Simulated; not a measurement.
# Ti2Al3Ni: the cost of one run

Computed with an electronic-structure code (DFT PBE, scalar-relativistic, plane waves, PAW, unless a step's input says otherwise).

**1. The structure to begin with**

Symmetry: P4/mmm, No. 123, tetragonal system. The conventional cell has a = 3.054 Å, b = 3.054 Å, c = 9.162 Å, α = 90.00°, β = 90.00°, γ = 90.00°. Ti (site symmetry 4mm) has 8 Al at 2.64 Å as nearest neighbours. Al (site symmetry 4/mmm) is surrounded by 8 Ti at 2.64 Å. Al (site symmetry 4mm) is surrounded by 4 Ti at 2.64 Å and 4 Ni at 2.64 Å. Ni (site symmetry 4/mmm) has 8 Al at 2.64 Å as nearest neighbours.

As a file:

```cif
data_structure
_symmetry_space_group_name_H-M 'P4/mmm'
_symmetry_Int_Tables_number 123
_cell_length_a 3.0538
_cell_length_b 3.0538
_cell_length_c 9.1615
_cell_angle_alpha 90.000
_cell_angle_beta 90.000
_cell_angle_gamma 90.000
_cell_volume 85.44
loop_
_atom_site_label
_atom_site_type_symbol
_atom_site_symmetry_multiplicity
_atom_site_Wyckoff_symbol
_atom_site_fract_x
_atom_site_fract_y
_atom_site_fract_z
_atom_site_occupancy
Ti1 Ti 2 h 0.50000 0.50000 0.16667 1
Al1 Al 1 a 0.00000 0.00000 0.00000 1
Al2 Al 2 g 0.00000 0.00000 0.33333 1
Ni1 Ni 1 d 0.50000 0.50000 0.50000 1
```

The start is an ordering of an alloy on its end members' structure types: elements ordered on the sites of the TiAl type, Ti/Ni on Ti (P4/mmm, No. 123).

**2. The guess as it stands, on a coarse mesh**

input.yaml reads:

```yaml
crystal:
  lattice:
    - [3.05384282, 0.0, 0.0]
    - [0.0, 3.05384282, 0.0]
    - [0.0, 0.0, 9.16152847]
  atoms:
    - { symbol: Ti, position: [0.5, 0.5, 0.16666667] }
    - { symbol: Ti, position: [0.5, 0.5, 0.83333333] }
    - { symbol: Al, position: [0.0, 0.0, 0.0] }
    - { symbol: Al, position: [0.0, 0.0, 0.33333333] }
    - { symbol: Al, position: [0.0, 0.0, 0.66666667] }
    - { symbol: Ni, position: [0.5, 0.5, 0.5], spin: 2.0 }
basis:
  ecutwfc: 420
kpoints:
  mp_grid: { grid: [6, 6, 2] }
hamiltonian:
  xc: pbe
scf:
  occupations: { method: gaussian, width: 0.1 }
  lower_state_search: "off"
output:
  forces: true
  stress: true
  eigenvalues: true
  populations: true
magnetization:
  spin_polarized: true
```

Run with:

```bash
$ dft run input.yaml --threads 1 --pin off --max-ram 2560MiB --backend cpu --events-out ev --progress --plain --runs-dir out
```

**Question.** How long does this run take on 1 thread of Intel Xeon at 2.50GHz (Skylake/Cascade Lake), shared host, and how much memory does it need?

About 28 s, with a peak of 0.46 GiB.
